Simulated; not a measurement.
**MoWSe4: a trial structure relaxed**

Where does this trial cell of MoWSe4 go when cell and atoms are let free?

Method: DFT PBE, scalar-relativistic, plane waves, PAW.

### Step 1. The starting structure

Symmetry: F-43m, No. 216, cubic system. Conventional cell: a = 8.496 Å, b = 8.496 Å, c = 8.496 Å, α = 90.00°, β = 90.00°, γ = 90.00°. Mo (site symmetry -43m) has 12 Se at 3.58 Å and 4 W at 3.68 Å as nearest neighbours. Around W (site symmetry -43m) lie 12 Se at 3.49 Å and 4 Mo at 3.68 Å. Around Se (site symmetry 3m) lie 6 Se at 2.58 to 3.43 Å and 3 W at 3.49 Å and 3 Mo at 3.58 Å.

As a file:

```
Mo W Se
1.0
     0.00000    4.24778    4.24778
     4.24778    0.00000    4.24778
     4.24778    4.24778    0.00000
Mo W Se
1 1 4
Direct
  0.50000 0.50000 0.50000
  0.75000 0.75000 0.75000
  0.10717 0.10717 0.10717
  0.10717 0.10717 0.67849
  0.10717 0.67849 0.10717
  0.67849 0.10717 0.10717
```

The cell is invented: random cell by space group and Wyckoff sites (F-43m, No. 216). The dimensions are guesses.

### Step 2. A first look at the guess

The input, input.yaml:

```yaml
crystal:
  lattice:
    - [0.0, 4.24778354, 4.24778354]
    - [4.24778354, 0.0, 4.24778354]
    - [4.24778354, 4.24778354, 0.0]
  atoms:
    - { symbol: Mo, position: [0.5, 0.5, 0.5], spin: 1.0 }
    - { symbol: W, position: [0.75, 0.75, 0.75] }
    - { symbol: Se, position: [0.10717056, 0.10717056, 0.10717056] }
    - { symbol: Se, position: [0.10717056, 0.10717056, 0.67848832] }
    - { symbol: Se, position: [0.10717056, 0.67848832, 0.10717056] }
    - { symbol: Se, position: [0.67848832, 0.10717056, 0.10717056] }
basis:
  ecutwfc: 420
kpoints:
  mp_grid: { grid: [4, 4, 4] }
hamiltonian:
  xc: pbe
scf:
  occupations: { method: gaussian, width: 0.1 }
  lower_state_search: "off"
output:
  forces: true
  stress: true
  eigenvalues: true
  populations: true
magnetization:
  spin_polarized: true
```

Launch:

```
> dft run input.yaml --threads 1 --pin off --max-ram 2560MiB --backend cpu --events-out ev --progress --plain --runs-dir out
```

Output:

```text
[... 52 lines left out ...]
SCF 1 converged in 18 iterations: F = -37205.089473 eV  dr2 = 8.79e-10
SCF converged after 18 iterations
an eigenvalue changed by more than its tolerance at an iteration that met the thresholds in force, so the SCF went on 1 time: the last check found none over its tolerance
Magnetization: 0.6410 μB (46.3205 up, 45.6795 down)
Absolute magnetization: 8.1579 μB (∫|ρ↑−ρ↓|, with the PAW one-centre terms)
Spin contamination: 3.6461 ħ² per cell (⟨S²⟩ above its minimum at these occupations)
Per-site moments (μB) at R_I (Å): [(3.7204747644176055, 1.4755488085704223), (-3.251800899707823, 1.437971794618996), (0.05391552224896097, 1.0622746552670896), (0.05391552224896122, 1.0622746552670896), (0.05391552224896132, 1.0622746552670896), (0.05391552224896104, 1.0622746552670896)]
Free energy (F): -37205.089473 eV
Harris-Foulkes:  -37205.089473 eV  (|F-HF|=1.31e-10)
Internal energy: -37205.059572 eV  (E = F + TS)
E sigma→0 (E₀):  -37205.074522 eV
Entropy (-TS):   -0.029900 eV (-4.983 meV/atom)
Fermi energy:    9.861038 eV
--- Per-component energies (eV) ---
  E_band       = -1939.382151
  E_kinetic    = 1347.539956
  E_local      = -12260.418675  (includes V_loc(G=0)·N_el)
  E_nonlocal   = -2221.730479
  E_hartree    = 5722.176832
  E_xc         = -855.116348
  E_vxc        = -844.229112  (∫ρ·V_xc dr)
  E_paw        = -19415.903875  (= ΣΔE_a)
  E_vpaw       = 595.104137  (= ΣTr[D̂ρ^β])
  E_aug_tail   = -0.002407  (compensation charges beyond the density's cutoff)
  E_ewald      = -9521.604576
  E_smearing   = -0.029900  (= −TS)
  E_closure    = -0.000000  (closes the sum)
  Σ components = -37205.089473   (vs F -37205.089473, Δ=0.00e0)
--- Forces (eV/Å), atoms counted from 1 ---
  atom   1  Mo     0.00000000    -0.00000000     0.00000000
  atom   2  W     -0.00000000     0.00000000    -0.00000000
  atom   3  Se     1.48645324     1.48645324     1.48645324
  atom   4  Se    -1.48645324    -1.48645324     1.48645324
  atom   5  Se    -1.48645324     1.48645324    -1.48645324
  atom   6  Se     1.48645324    -1.48645324    -1.48645324
  max |Σ_I F_I| component: 6.66e-16 eV/Å
--- Stress (GPa, compression-positive) ---
       -3.494349       0.000000       0.000000
       -0.000000      -3.494349      -0.000000
        0.000000      -0.000000      -3.494349
  P = ⅓ Tr σ = -3.4943 GPa (-34.943 kbar)
--- Band table (eV; the first three rows and the last of 16) ---
  k-point 0 ↑: bands = ["-63.5671", "-51.9104", "-39.0216", "-38.9983", "-38.9983", "-38.9983", "-38.9873", "-38.9873", "-38.9743", "-38.9743", "-38.9743", "-38.9530", "-38.9530", "-38.9530", "-38.9120", "-38.9120", "-38.9120", "-38.9078", "-38.9078", "-38.9015", "-38.9015", "-38.9015", "-27.5136", "-27.5136", "-27.5136", "-26.1080", "-26.1080", "-26.1080", "-6.8210", "-2.7801", "-2.7801", "-2.7801", "2.4586", "4.3873", "4.3873", "4.3873", "5.3581", "5.3581", "8.1253", "8.7684", "8.7684", "8.7684", "9.3568", "9.3568", "10.6050", "10.6050", "10.6050", "10.9583", "10.9583", "10.9583", "11.7458", "11.7458", "11.9953", "11.9953", "11.9953", "12.7971"]
  k-point 1 ↑: bands = ["-63.5671", "-51.9104", "-39.0213", "-38.9982", "-38.9980", "-38.9980", "-38.9870", "-38.9870", "-38.9747", "-38.9743", "-38.9743", "-38.9534", "-38.9534", "-38.9530", "-38.9120", "-38.9120", "-38.9120", "-38.9078", "-38.9078", "-38.9016", "-38.9016", "-38.9015", "-27.5137", "-27.5136", "-27.5136", "-26.1081", "-26.1080", "-26.1080", "-6.7356", "-3.1019", "-2.8058", "-2.8058", "2.9972", "4.4747", "4.6220", "4.6220", "5.5806", "5.5806", "8.3829", "8.3956", "8.3956", "8.7318", "9.0378", "9.0378", "9.9497", "9.9497", "10.0747", "10.6301", "10.7989", "11.1497", "11.1497", "11.6147", "11.6147", "12.0429", "12.0429", "12.4589"]
  k-point 2 ↑: bands = ["-63.5671", "-51.9104", "-39.0210", "-38.9981", "-38.9978", "-38.9978", "-38.9868", "-38.9868", "-38.9751", "-38.9743", "-38.9743", "-38.9538", "-38.9538", "-38.9530", "-38.9120", "-38.9119", "-38.9119", "-38.9078", "-38.9078", "-38.9018", "-38.9018", "-38.9015", "-27.5137", "-27.5137", "-27.5137", "-26.1082", "-26.1080", "-26.1080", "-6.6412", "-3.3996", "-2.8309", "-2.8309", "3.3086", "4.8265", "4.8265", "5.2205", "6.0736", "6.0736", "7.4381", "7.6499", "7.6499", "8.3430", "8.7087", "8.7087", "9.7270", "9.7270", "10.1349", "10.6557", "11.0451", "11.0510", "11.0510", "11.7201", "11.7201", "12.0272", "12.0272", "12.5720"]
  k-point 7 ↓: bands = ["-64.8667", "-49.6906", "-39.0183", "-38.9939", "-38.9934", "-38.9932", "-38.9798", "-38.9794", "-38.9694", "-38.9691", "-38.9689", "-38.9465", "-38.9463", "-38.9462", "-38.8937", "-38.8935", "-38.8935", "-38.8895", "-38.8894", "-38.8837", "-38.8836", "-38.8836", "-29.2793", "-29.2792", "-29.2792", "-23.6309", "-23.6309", "-23.6309", "-6.5447", "-3.4346", "-2.8294", "-2.8127", "4.3787", "4.4608", "4.6102", "5.2901", "5.6093", "6.2567", "7.6326", "8.1378", "8.4951", "8.7208", "8.8397", "9.0775", "9.1908", "9.3834", "9.9593", "10.1026", "10.3519", "11.0094", "11.5779", "11.6594", "11.8350", "11.9508", "12.3567", "13.1977"]
--- Löwdin populations: 6 sites ---
  site symbol       q [e]    m [muB]
     0     Mo     13.6561     4.1540
     1      W     13.7298    -3.8782
     2     Se     16.0458     0.0939
     3     Se     16.0458     0.0939
     4     Se     16.0458     0.0939
     5     Se     16.0458     0.0939
  spilling = 0.004681 (of n_electrons = 92.000000)
```

It took 25 s on 1 thread of Arm Neoverse V2, shared host; peak memory 0.46 GiB.

Per atom:

```csv
atom,moment in the atom's sphere (μB),Löwdin electrons
Mo1,3.72,13.66
W2,-3.25,13.73
Se3,0.05,16.05
Se4,0.05,16.05
Se5,0.05,16.05
Se6,0.05,16.05
```

The Löwdin counts miss 0.43 of the 92 electrons, which the atomic orbitals do not span, so they are no charges.

From the probe: pressure -3.5 GPa, largest force 2.57 eV/Å, gap on this mesh none (metal). A guess like this is first relaxed loosely on the coarse mesh.

(Part 1 of 4 ends here.)
